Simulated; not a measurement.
# Ni3Sn4: from a guess to a relaxed structure

Aim: relax a trial structure of Ni3Sn4 and see where it ends.

Method: DFT PBE, scalar-relativistic, plane waves, PAW.

## (1) The system as given

Symmetry: P6mm, No. 183, hexagonal system. The conventional cell has a = 6.274 Å, b = 6.274 Å, c = 5.053 Å, α = 90.00°, β = 90.00°, γ = 120.00°. Ni (site symmetry 3m) has 3 Sn at 2.14 Å as nearest neighbours. Ni (site symmetry 6mm) is surrounded by 2 Sn at 2.39 to 2.67 Å. Sn (site symmetry 6mm) has 2 Ni at 2.39 to 2.67 Å as nearest neighbours. Sn (site symmetry 2mm) is surrounded by 2 Ni at 2.14 Å.

Coordinates:

```
CELL_PARAMETERS angstrom
6.27443 0.00000 0.00000
-3.13721 5.43381 0.00000
0.00000 0.00000 5.05265
ATOMIC_POSITIONS crystal
Ni 0.33333 0.66667 0.95896
Ni 0.66667 0.33333 0.95896
Ni 0.00000 0.00000 0.24853
Sn 0.00000 0.00000 0.72068
Sn 0.50000 0.00000 0.18384
Sn 0.00000 0.50000 0.18384
Sn 0.50000 0.50000 0.18384
```

Recipe of the guess: random cell by space group and Wyckoff sites (P6mm, No. 183). Its size is a rough estimate.

## (2) Probe: one point on a coarse mesh

File input.yaml:

```yaml
crystal:
  lattice:
    - [6.27442733, 0.0, 0.0]
    - [-3.13721367, 5.43381346, 0.0]
    - [0.0, 0.0, 5.05264832]
  atoms:
    - { symbol: Ni, position: [0.33333333, 0.66666667, 0.95895938], spin: 2.0 }
    - { symbol: Ni, position: [0.66666667, 0.33333333, 0.95895938], spin: 2.0 }
    - { symbol: Ni, position: [0.0, 0.0, 0.24852972], spin: 2.0 }
    - { symbol: Sn, position: [0.0, 0.0, 0.72067758] }
    - { symbol: Sn, position: [0.5, 0.0, 0.18383821] }
    - { symbol: Sn, position: [0.0, 0.5, 0.18383821] }
    - { symbol: Sn, position: [0.5, 0.5, 0.18383821] }
basis:
  ecutwfc: 420
kpoints:
  mp_grid: { grid: [3, 3, 4] }
hamiltonian:
  xc: pbe
scf:
  occupations: { method: gaussian, width: 0.1 }
  lower_state_search: "off"
output:
  forces: true
  stress: true
  eigenvalues: true
  populations: true
magnetization:
  spin_polarized: true
```

On the command line:

```
> dft run input.yaml --threads 4 --pin off --max-ram 8192MiB --backend cpu --events-out ev --progress --plain --runs-dir out
```

The program printed, shortened:

```text
Warning: RAYON_NUM_THREADS=4 ignored (pool sized by the plan → 4); use --threads N
[...]
Pseudopotentials: kind: paw
Pseudopotential: Ni, paw, valence charge 18, recommended cutoff 420 eV (normal), Ni.paw
Pseudopotential: Sn, paw, valence charge 14, recommended cutoff 420 eV (normal), Sn.paw
Functional definition: PBE
[...]
Crystal: 7 atoms, lattice volume = 172.265 Å³
Basis set: ecut = 420 eV, 3389 PW (Γ), exchange–correlation on 90×90×72 points (8 copies of the dense FFT grid, shifted against one another)
Bands: 70, of which v1, the nominal top of the filled ones, is band 55 counted from 1 (54 counted from 0)
Symmetry: 12 space group operations
Space group: P6mm (ITA 183), of the structure as read, at distance tolerance 5.6e-5 Å
Magnetic group: BNS 183.185 (UNI 1415), of the structure as read, at distance tolerance 5.6e-5 Å
k-points: 9 of 36 (time reversal used)
[...]
WARN: the starting moments were not kept: the SCF closed with an absolute magnetisation of 1.9e-5 μB, where they sum to 6 μB in size (3 sites). That is at most 0.1 of that sum. Measured as dr2_m measures the in/out step, that magnetisation stands 5.8e-11 eV from none, at or under the [...]
  atom   2  Ni     0.00000000    -0.00000000    -7.46635947
  atom   3  Ni     0.00000000     0.00000000    -1.05221778
  atom   4  Sn     0.00000000     0.00000000     1.06462171
  atom   5  Sn    -0.00000000     0.00000000     4.97343012
  atom   6  Sn    -0.00000000     0.00000000     4.97343012
  atom   7  Sn     0.00000000     0.00000000     4.97343012
[...]
--- Stress (GPa, compression-positive) ---
       19.391029       0.000000       0.000000
        0.000000      19.391029       0.000000
        0.000000       0.000000      11.200526
  P = ⅓ Tr σ = 16.6609 GPa (166.609 kbar)
--- Band table (eV; the first three rows and the last of 18) ---
[...]
--- Löwdin populations: 7 sites ---
  site symbol       q [e]    m [muB]
     0     Ni     17.7070     0.0000
     1     Ni     17.7070     0.0000
     2     Ni     17.6573     0.0000
     3     Sn     14.1926     0.0000
     4     Sn     14.0409     0.0000
     5     Sn     14.0409     0.0000
     6     Sn     14.0409     0.0000
  spilling = 0.005576 (of n_electrons = 110.000000)
```

Run time: 13 s. Hardware: 4 threads of Arm Neoverse V1, shared host; peak memory 0.66 GiB.

By site:

```tsv
atom	Löwdin electrons
Ni1	17.71
Ni2	17.71
Ni3	17.66
Sn4	14.19
Sn5	14.04
Sn6	14.04
Sn7	14.04
```

The Löwdin counts miss 0.61 of the 110 electrons, which the atomic orbitals do not span, so they are no charges.

Read-out: pressure 16.7 GPa, largest force 7.47 eV/Å, gap on this mesh none (metal). A guess like this is first relaxed loosely on the coarse mesh.

(Continued in part 2 of 4.)
